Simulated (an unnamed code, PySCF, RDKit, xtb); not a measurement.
# CH3AlFSi+: from the formula to a structure, part 2 of 2

Only the formula CH3AlFSi+ is given (charge +1). Aim: find the structure of lowest free energy at 298.15 K, then its properties.

xtb, the unnamed code and PySCF; isolated molecules.

## (11) c278a at CCSD(T)/def2-TZVP

input.yaml reads:

```yaml
crystal:
  periodic: [false, false, false]
  atoms:
    - {symbol: C, position_ang: [-0.631458, -0.456633, 0.533481]}
    - {symbol: Al, position_ang: [-1.878880, -0.400640, 1.872240]}
    - {symbol: F, position_ang: [-2.990127, -0.284758, 3.054457]}
    - {symbol: Si, position_ang: [0.004701, 0.885882, -0.361765]}
    - {symbol: H, position_ang: [-0.254481, -1.461062, 0.281945]}
    - {symbol: H, position_ang: [1.014985, 0.692318, -1.422977]}
    - {symbol: H, position_ang: [-0.455827, 2.263606, -0.077941]}
basis:
  gaussian: {orbitals: def2-TZVP}
total_charge: 1
correlation: {method: ccsd_t, frozen_orbitals: {F: 1, Al: 5, Si: 5, H: 0, C: 1}}
```

Launch:

```
dft run input.yaml --threads 1 --pin off --max-ram 2610MiB --events-out events.jsonl --progress --plain --runs-dir runs
```

The log of the run, cut to the lines that bear on the results:

```text
Warning: RAYON_NUM_THREADS=1 ignored (pool sized by the plan → 1); use --threads N
Functional definition: HF
  name "HF"
[...]
1000 factors; integrals over basis functions are off by at most 8.8e-4 eV
[...]
mean field -18224.81747459 eV, -669.7496889661 hartree, gradient 2.5e-6 eV, S^2 0.000000; 0 other end points of the search recorded, 0 dependent functions left out
12 core orbitals not correlated: weight in the atoms' cores, before any rotation towards them, 1.000 or more for the frozen orbitals, at most 0.000 for the correlated occupied ones
reference -18224.81747459 eV, -669.7496889661 hartree; 10, 10 occupied and 132, 132 virtual orbitals, 1000 factors
second order -15.48198551 eV of doubles, -0.00000000 eV of singles
cycle   1  -15.66734030 eV  change   -1.9e-1 eV  update   9.9e-2
[...]
cycle  10  -16.17152382 eV  change   -1.9e-5 eV  update   1.8e-5
perturbative correction -0.63213747 eV, -0.0232306236 hartree
Total energy: -18241.62113588 eV, -670.3672121287 hartree
```

It took 13 s on 1 thread of Intel Xeon 6975P-C (Granite Rapids), shared host; peak memory 1.1 GiB.

For c109, c155a the log finds that unrestricted Hartree-Fock orbitals lie lower, a sign to watch the closed-shell reference there.

## (12) The ranking

Energies in kcal/mol from c109; G adds the thermal terms to the CCSD(T)/def2-TZVP energy.

| label | SMILES | spin | r2SCAN-D4/def2-SVP, relaxed | HF/def2-TZVP | MP2/def2-TZVP | CCSD(T)/def2-TZVP | G | share at equilibrium | T1 |
| --- | --- | --- | --- | --- | --- | --- | --- | --- | --- |
| c109 | [CH2]1[AlH][F][Si]1 ‡ | singlet | 0.0 | 0.0 | 0.0 | 0.0 | 0.0 | 100.0 % | 0.014 |
| c155a | C[Si][Al+][F] | singlet | 11.8 | 7.2 | 10.2 | 7.9 | 8.1 | < 0.1 % | 0.016 |
| c278a | [F][Al+][CH]=[SiH2] | singlet | 9.6 | 7.5 | 5.0 | 8.6 | 8.3 | < 0.1 % | 0.016 |

‡ marks the bonded skeleton alone, with all bonds drawn single: no Lewis structure was assigned that passes a check against the bond lengths.

Lowest found: c109, `[CH2]1[AlH][F][Si]1` ‡, a singlet of point group C1. Bond lengths: C1–Al2 1.942 Å, Al2–F3 1.829 Å, C1–Si4 1.874 Å, F3–Si4 1.914 Å, Al2–H5 1.556 Å, C1–H6 1.119 Å, C1–H7 1.104 Å. Some angles: C1–Al2–F3 83.5°, Al2–C1–Si4 94.4°, Al2–F3–Si4 96.9°, C1–Si4–F3 83.2°, C1–Al2–H5 157.0°, F3–Al2–H5 119.4°, Al2–C1–H6 105.1°, Al2–C1–H7 125.5°, Si4–C1–H6 106.1°, Si4–C1–H7 118.5°.

```xyz
7

C     0.4635   -0.2402   -0.8974
Al    0.4110    0.2737    0.9749
F    -1.2794    0.8352    0.5600
Si   -1.3710    0.0252   -1.1713
H     0.9296    0.4231    2.4340
H     0.9809    0.6049   -1.4168
H     0.9278   -1.1586   -1.2970
```

‡ marks the bonded skeleton alone, with all bonds drawn single: no Lewis structure was assigned that passes a check against the bond lengths.

## (13) Density, orbitals and dipole (PBE0/def2-TZVPD)

input.yaml reads:

```yaml
crystal:
  periodic: [false, false, false]
  atoms:
    - {symbol: C, position_ang: [0.463526, -0.240238, -0.897367]}
    - {symbol: Al, position_ang: [0.411044, 0.273726, 0.974921]}
    - {symbol: F, position_ang: [-1.279382, 0.835183, 0.560042]}
    - {symbol: Si, position_ang: [-1.370994, 0.025167, -1.171285]}
    - {symbol: H, position_ang: [0.929557, 0.423113, 2.433984]}
    - {symbol: H, position_ang: [0.980889, 0.604939, -1.416776]}
    - {symbol: H, position_ang: [0.927769, -1.158580, -1.296989]}
basis:
  gaussian:
    orbitals: def2-TZVPD
hamiltonian:
  xc: {name: PBE0}
output: {forces: true, orbitals: {seedname: orbitals}}
total_charge: 1
```

Launch:

```
dft run input.yaml --threads 1 --pin off --max-ram 2610MiB --events-out events.jsonl --progress --plain --runs-dir runs
```

The log of the run, cut to the lines that bear on the results:

```text
Warning: RAYON_NUM_THREADS=1 ignored (pool sized by the plan → 1); use --threads N
Functional definition: PBE0
  name "PBE0"
[...]
1114 factors; their error is unknown
[...]
mean field -18262.28878033 eV, -671.1267340530 hartree, gradient 5.5e-5 eV, S^2 0.000000; 0 other end points of the search recorded, 0 dependent functions left out
[...]
reference -18262.28881486 eV, -671.1267353223 hartree; 22, 22 occupied and 168, 168 virtual orbitals, 1114 factors
[...]
Atom 2 at    -1.279382     0.835183     0.560042 Å, force     0.157705    -0.136544    -0.084253 eV/Å
Atom 3 at    -1.370994     0.025167    -1.171285 Å, force     0.287868     0.077081     0.264666 eV/Å
Atom 4 at     0.929557     0.423113     2.433984 Å, force     0.008075     0.000442    -0.022023 eV/Å
Atom 5 at     0.980889     0.604939    -1.416776 Å, force    -0.170145    -0.173693     0.156835 eV/Å
Atom 6 at     0.927769    -1.158580    -1.296989 Å, force    -0.191918     0.297648     0.189767 eV/Å
Dipole moment:     0.375627    -0.136172    -0.076671 e Å
```

Run time: 5.4 s. Hardware: 1 thread of Intel Xeon 6975P-C (Granite Rapids), shared host.

## (14) Frequencies after a tight-binding relaxation (GFN2-xTB)

start.xyz reads:

```xyz
7
c109
C      0.463526    -0.240238    -0.897367
Al     0.411044     0.273726     0.974921
F     -1.279382     0.835183     0.560042
Si    -1.370994     0.025167    -1.171285
H      0.929557     0.423113     2.433984
H      0.980889     0.604939    -1.416776
H      0.927769    -1.158580    -1.296989
```

Launch:

```
xtb start.xyz --gfn 2 --ohess tight --chrg 1
```

The log of the run, cut to the lines that bear on the results:

```text
[...]
         ::                     SUMMARY                     ::
         :::::::::::::::::::::::::::::::::::::::::::::::::::::
         :: total energy             -10.809948157557 Eh    ::
         :: gradient norm              0.000110498495 Eh/a0 ::
         :: HOMO-LUMO gap              2.294333581139 eV    ::
         ::.................................................::
         :: SCC energy               -10.888915933037 Eh    ::
         :: -> isotropic ES            0.138031472321 Eh    ::
         :: -> anisotropic ES         -0.011420626366 Eh    ::
         :: -> anisotropic XC         -0.020485429171 Eh    ::
         :: -> dispersion             -0.003195826797 Eh    ::
         :: repulsion energy           0.078967775480 Eh    ::
         :: add. restraining           0.000000000000 Eh    ::
         :: total charge               1.000000000000 e     ::
         :::::::::::::::::::::::::::::::::::::::::::::::::::::
[...]
          | TOTAL ENERGY              -10.809948157556 Eh   |
          | TOTAL ENTHALPY            -10.769510568569 Eh   |
          | TOTAL FREE ENERGY         -10.807247487150 Eh   |
          | GRADIENT NORM               0.000110494110 Eh/α |
[...]
```

## (15) Electronic excitations (TD-CAM-B3LYP/def2-SVPD)

An in-house driver calls PySCF's response routines at TD-CAM-B3LYP/def2-SVPD; it has no typed input.

The log of the run:

```text
coarse grid: 7280 points
cycle   1  E = -670.9715047692  dE =  4.108e-01  |g| = 5.415e-01  |ddm| = 2.851e+00
cycle   2  E = -670.9672712466  dE =  4.234e-03  |g| = 6.473e-01  |ddm| = 1.151e+00
cycle   3  E = -671.0398501287  dE = -7.258e-02  |g| = 7.886e-02  |ddm| = 4.660e-01
cycle   4  E = -671.0408698812  dE = -1.020e-03  |g| = 3.153e-02  |ddm| = 1.300e-01
cycle   5  E = -671.0411234495  dE = -2.536e-04  |g| = 7.540e-03  |ddm| = 4.521e-02
cycle   6  E = -671.0411400732  dE = -1.662e-05  |g| = 9.730e-04  |ddm| = 1.228e-02
cycle   7  E = -671.0411406574  dE = -5.842e-07  |g| = 2.487e-04  |ddm| = 3.261e-03
final grid: 62744 points
cycle   8  E = -671.1307978268  dE = -8.773e-06  |g| = 2.612e-03  |ddm| = 1.640e-02
cycle   9  E = -671.1307971050  dE =  7.218e-07  |g| = 3.333e-03  |ddm| = 4.391e-03
cycle  10  E = -671.1307991785  dE = -2.073e-06  |g| = 2.450e-04  |ddm| = 2.288e-03
cycle  11  E = -671.1307991872  dE = -8.710e-09  |g| = 1.174e-04  |ddm| = 2.837e-04
cycle  12  E = -671.1307991907  dE = -3.530e-09  |g| = 2.076e-05  |ddm| = 1.354e-04
cycle  13  E = -671.1307991909  dE = -1.862e-10  |g| = 2.259e-06  |ddm| = 3.745e-05
converged SCF energy = -671.1307991909

Static polarisability (au): isotropic 55.520, principal 45.958 52.824 67.777

Singlet excitations
state   eV       nm        f      main configurations
  1   3.3129    374.2   0.02172   H->L 0.98
  2   5.1582    240.4   0.01867   H->L+1 0.75, H->L+2 0.19
  3   5.3267    232.8   0.02024   H->L+2 0.74, H->L+1 0.19
  4   5.7570    215.4   0.01605   H-1->L 0.89
  5   6.6019    187.8   0.18990   H->L+3 0.92
  6   6.9578    178.2   0.01920   H-1->L+1 0.88
  7   7.3868    167.8   0.11290   H-1->L+2 0.47, H->L+4 0.42
  8   7.6919    161.2   0.01057   H->L+4 0.48, H-1->L+2 0.39

Triplet excitations (Tamm-Dancoff, eV): 2.0455 4.0584 5.0014
```

The roots found:

| excited state | energy (eV) | strength |
| --- | --- | --- |
| 1 | 3.313 | 0.0217 |
| 2 | 5.158 | 0.0187 |
| 3 | 5.327 | 0.0202 |
| 4 | 5.757 | 0.0160 |
| 5 | 6.602 | 0.1899 |
| 6 | 6.958 | 0.0192 |
| 7 | 7.387 | 0.1129 |
| 8 | 7.692 | 0.0106 |

## (16) NMR shieldings (GIAO PBE0/pcSseg-1)

An in-house driver calls PySCF's response routines at GIAO PBE0/pcSseg-1; it has no typed input.

The log of the run:

```text
coarse grid: 7280 points
cycle   1  E = -670.9133723883  dE =  4.367e-01  |g| = 5.963e-01  |ddm| = 2.478e+00
cycle   2  E = -670.8559198882  dE =  5.745e-02  |g| = 8.454e-01  |ddm| = 1.039e+00
cycle   3  E = -670.9881223897  dE = -1.322e-01  |g| = 8.873e-02  |ddm| = 5.474e-01
cycle   4  E = -670.9892433443  dE = -1.121e-03  |g| = 3.542e-02  |ddm| = 9.249e-02
cycle   5  E = -670.9895213572  dE = -2.780e-04  |g| = 1.059e-02  |ddm| = 3.555e-02
cycle   6  E = -670.9895483654  dE = -2.701e-05  |g| = 8.205e-04  |ddm| = 9.608e-03
cycle   7  E = -670.9895485488  dE = -1.835e-07  |g| = 2.300e-04  |ddm| = 1.363e-03
final grid: 62744 points
cycle   8  E = -671.0169667234  dE = -1.086e-05  |g| = 4.503e-03  |ddm| = 9.870e-03
cycle   9  E = -671.0169609835  dE =  5.740e-06  |g| = 6.612e-03  |ddm| = 8.152e-03
cycle  10  E = -671.0169716932  dE = -1.071e-05  |g| = 5.698e-04  |ddm| = 4.958e-03
cycle  11  E = -671.0169717306  dE = -3.739e-08  |g| = 2.355e-04  |ddm| = 4.108e-04
cycle  12  E = -671.0169717396  dE = -9.048e-09  |g| = 2.556e-05  |ddm| = 1.572e-04
cycle  13  E = -671.0169717397  dE = -1.385e-10  |g| = 6.162e-06  |ddm| = 3.394e-05
converged SCF energy = -671.0169717397

GIAO shielding tensors (ppm)
atom      isotropic    diamagn.    paramagn.     s11        s22        s33       span
  0 C      123.252     263.017    -139.766     53.200    119.414    197.141    143.940
  1 Al     346.313     793.868    -447.554    141.274    264.253    633.413    492.139
  2 F      140.569     476.498    -335.929     14.412    108.906    298.390    283.979
  3 Si    -159.179     872.282   -1031.461  -1017.411   -107.728    647.602   1665.013
  4 H       25.204      26.084      -0.880     21.752     22.255     31.606      9.854
  5 H       29.676      29.277       0.399     25.882     28.253     34.893      9.011
  6 H       27.755      28.796      -1.041     25.341     26.516     31.406      6.065
```

Isotropic shieldings (absolute, not shifts):

| atoms | shielding (ppm) |
| --- | --- |
| C1 | 123.3 |
| Al2 | 346.3 |
| F3 | 140.6 |
| Si4 | -159.2 |
| H5 | 25.20 |
| H6 | 29.68 |
| H7 | 27.75 |

## (17) One electron fewer at the same geometry (PBE0/def2-TZVPD)

Edit input.yaml of step 13 so:

```diff
@@ -11,7 +11,5 @@
 basis:
-  gaussian:
-    orbitals: def2-TZVPD
-hamiltonian:
-  xc: {name: PBE0}
-output: {forces: true, orbitals: {seedname: orbitals}}
-total_charge: 1
+  gaussian: {orbitals: def2-TZVPD}
+total_charge: 2
+magnetization: {spin_polarized: true, initial_magnetization: 1}
+hamiltonian: {xc: {name: PBE0}}
```

Launch:

```
dft run input.yaml --threads 1 --pin off --max-ram 2610MiB --events-out events.jsonl --progress --plain --runs-dir runs
```

The log of the run, cut to the lines that bear on the results:

```text
Warning: RAYON_NUM_THREADS=1 ignored (pool sized by the plan → 1); use --threads N
[... 2 set-up lines as earlier in the session ...]
[...]
1114 factors; their error is unknown
[...]
mean field -18247.66700278 eV, -670.5893936393 hartree, gradient 3.6e-5 eV, S^2 0.762833; 0 other end points of the search recorded, 0 dependent functions left out
reference -18247.66703664 eV, -670.5893948835 hartree; 22, 21 occupied and 168, 169 virtual orbitals, 1114 factors
Total energy: -18247.66703664 eV, -670.5893948835 hartree
```

It took 7.2 s on 1 thread of Intel Xeon 6975P-C (Granite Rapids), shared host.

Difference from the parent: 14.62 eV.

## (18) One electron more at the same geometry (PBE0/def2-TZVPD)

input.yaml reads:

```yaml
crystal:
  periodic: [false, false, false]
  atoms:
    - symbol: C
      position_ang: [0.463526, -0.240238, -0.897367]
    - symbol: Al
      position_ang: [0.411044, 0.273726, 0.974921]
    - symbol: F
      position_ang: [-1.279382, 0.835183, 0.560042]
    - symbol: Si
      position_ang: [-1.370994, 0.025167, -1.171285]
    - symbol: H
      position_ang: [0.929557, 0.423113, 2.433984]
    - symbol: H
      position_ang: [0.980889, 0.604939, -1.416776]
    - symbol: H
      position_ang: [0.927769, -1.158580, -1.296989]
basis:
  gaussian: {orbitals: def2-TZVPD}
magnetization: {spin_polarized: true, initial_magnetization: 1}
hamiltonian: {xc: pbe0}
scf: {lower_state_search: "off"}
```

Launch:

```
dft run input.yaml --threads 1 --pin off --max-ram 2610MiB --events-out events.jsonl --progress --plain --runs-dir runs
```

The log of the run, cut to the lines that bear on the results:

```text
Warning: RAYON_NUM_THREADS=1 ignored (pool sized by the plan → 1); use --threads N
[... 2 set-up lines as earlier in the session ...]
[...]
1114 factors; their error is unknown
[...]
mean field -18268.20718978 eV, -671.3442315888 hartree, gradient 7.0e-6 eV, S^2 0.760961; 0 other end points of the search recorded, 0 dependent functions left out
reference -18268.20723083 eV, -671.3442330974 hartree; 23, 22 occupied and 167, 168 virtual orbitals, 1114 factors
Total energy: -18268.20723083 eV, -671.3442330974 hartree
Checks for a lower state left out: stability, starts, cluster_reference, orbital_swaps, neighbouring_geometries, increment
```

Run time: 5.4 s. Hardware: 1 thread of Intel Xeon 6975P-C (Granite Rapids), shared host.

Parent less the species with the added electron: 5.92 eV.

## (19) The triplet at the same geometry (PBE0/def2-TZVPD)

input.yaml reads:

```yaml
crystal:
  periodic: [false, false, false]
  atoms:
    - {symbol: C, position_ang: [0.463526, -0.240238, -0.897367]}
    - {symbol: Al, position_ang: [0.411044, 0.273726, 0.974921]}
    - {symbol: F, position_ang: [-1.279382, 0.835183, 0.560042]}
    - {symbol: Si, position_ang: [-1.370994, 0.025167, -1.171285]}
    - {symbol: H, position_ang: [0.929557, 0.423113, 2.433984]}
    - {symbol: H, position_ang: [0.980889, 0.604939, -1.416776]}
    - {symbol: H, position_ang: [0.927769, -1.158580, -1.296989]}
basis:
  gaussian:
    orbitals: def2-TZVPD
total_charge: 1
magnetization:
  spin_polarized: true
  initial_magnetization: 2
hamiltonian:
  xc: pbe0
```

Launch:

```
dft run input.yaml --threads 1 --pin off --max-ram 2610MiB --events-out events.jsonl --progress --plain --runs-dir runs
```

The log of the run, cut to the lines that bear on the results:

```text
Warning: RAYON_NUM_THREADS=1 ignored (pool sized by the plan → 1); use --threads N
[... 2 set-up lines as earlier in the session ...]
[...]
1114 factors; their error is unknown
[...]
mean field -18260.27522675 eV, -671.0527373238 hartree, gradient 8.7e-5 eV, S^2 2.004679; 0 other end points of the search recorded, 0 dependent functions left out
reference -18260.27526114 eV, -671.0527385877 hartree; 23, 21 occupied and 167, 169 virtual orbitals, 1114 factors
Total energy: -18260.27526114 eV, -671.0527385877 hartree
```

Wall time 6.9 s (1 thread of Intel Xeon 6975P-C (Granite Rapids), shared host).

It lies 2.01 eV above the singlet.

## (20) Stability of the closed-shell solution (PBE0/def2-SVP)

run.py reads:

```python
from pyscf import gto, dft

mol = gto.M(
    atom=[
    ('C', (0.463526, -0.240238, -0.897367)),
    ('Al', (0.411044, 0.273726, 0.974921)),
    ('F', (-1.279382, 0.835183, 0.560042)),
    ('Si', (-1.370994, 0.025167, -1.171285)),
    ('H', (0.929557, 0.423113, 2.433984)),
    ('H', (0.980889, 0.604939, -1.416776)),
    ('H', (0.927769, -1.158580, -1.296989)),
],
    verbose=3,
    max_memory=1860,
    basis='def2-svp',
    charge=1,
)

myscf = dft.RKS(mol)
myscf.xc = 'pbe0'
myscf = myscf.density_fit(auxbasis='def2-universal-jkfit')
myscf.max_cycle = 100
myscf.grids.level = 3
myscf.kernel()
if not myscf.converged:
    myscf = myscf.newton().run(myscf.mo_coeff, myscf.mo_occ)

e_final = myscf.e_tot
print('E(%s) = %.9f' % ('PBE0', e_final))
mo_i, mo_e, stable_i, stable_e = myscf.stability(internal=True, external=True, return_status=True)
print('stable: internal', stable_i, 'external', stable_e)
```

Launch:

```
OMP_NUM_THREADS=1 python run.py
```

The log of the run:

```text
converged SCF energy = -670.775063386637
E(PBE0) = -670.775063387
<class 'pyscf.df.df_jk.DFRKS'> wavefunction is stable in the internal stability analysis
<class 'pyscf.df.df_jk.DFRKS'> wavefunction is stable in the real -> complex stability analysis
<class 'pyscf.df.df_jk.DFRKS'> wavefunction is stable in the RHF/RKS -> UHF/UKS stability analysis
stable: internal True external True
```

## (21) Results

The summary covers parts 1 to 2.

```
                                                     quantity                                                                                 value
                                       lowest structure found                                                    [CH2]1[AlH][F][Si]1 ‡, singlet, C1
                                                next finalist                                      C[Si][Al+][F], singlet, 8.1 kcal/mol higher in G
                    share at equilibrium, among the finalists                                                                               100.0 %
                                                       funnel  101 starts, 65 minima at GFN2-xTB, 19 screening runs, 3 rescued, 6 relaxed, 3 ranked
harmonic wavenumbers, lowest and highest (r2SCAN-D4/def2-SVP)                                                                      99 and 3122 cm⁻¹
                          rotational constants, same geometry                                                          0.2903, 0.1418, 0.09785 cm⁻¹
                                HOMO energy (PBE0/def2-TZVPD)                                                                             -12.50 eV
                                LUMO energy (PBE0/def2-TZVPD)                                                                              -7.87 eV
                              HOMO–LUMO gap (PBE0/def2-TZVPD)                                                                               4.63 eV
                   lowest excitation (TD-CAM-B3LYP/def2-SVPD)                                                                   3.31 eV (f = 0.022)
                 strongest of the states computed, same level                                                                   6.60 eV (f = 0.190)
          lowest triplet excitation, same level, Tamm-Dancoff                                                                               2.05 eV
                                   vertical ionisation energy                                                                              14.62 eV
               vertical recombination energy (electron added)                                                                               5.92 eV
                                vertical triplet less singlet                                                                              +2.01 eV
```

In words: `[CH2]1[AlH][F][Si]1` ‡ comes out lowest. It came from a random start; the drawn patterns missed it. Among the finalists first place is clear (8.1 kcal/mol); structures outside the list aren't covered. r2SCAN-D4/def2-SVP, relaxed, HF/def2-TZVP and MP2/def2-TZVP already put its bonding pattern lowest among the structures in one piece. The search is not exhaustive (a finite list of starts, one conformer a finalist), so a lower isomer can't be ruled out. Patterns outside the rules of the enumeration were met only by chance.

‡ marks the bonded skeleton alone, with all bonds drawn single: no Lewis structure was assigned that passes a check against the bond lengths.
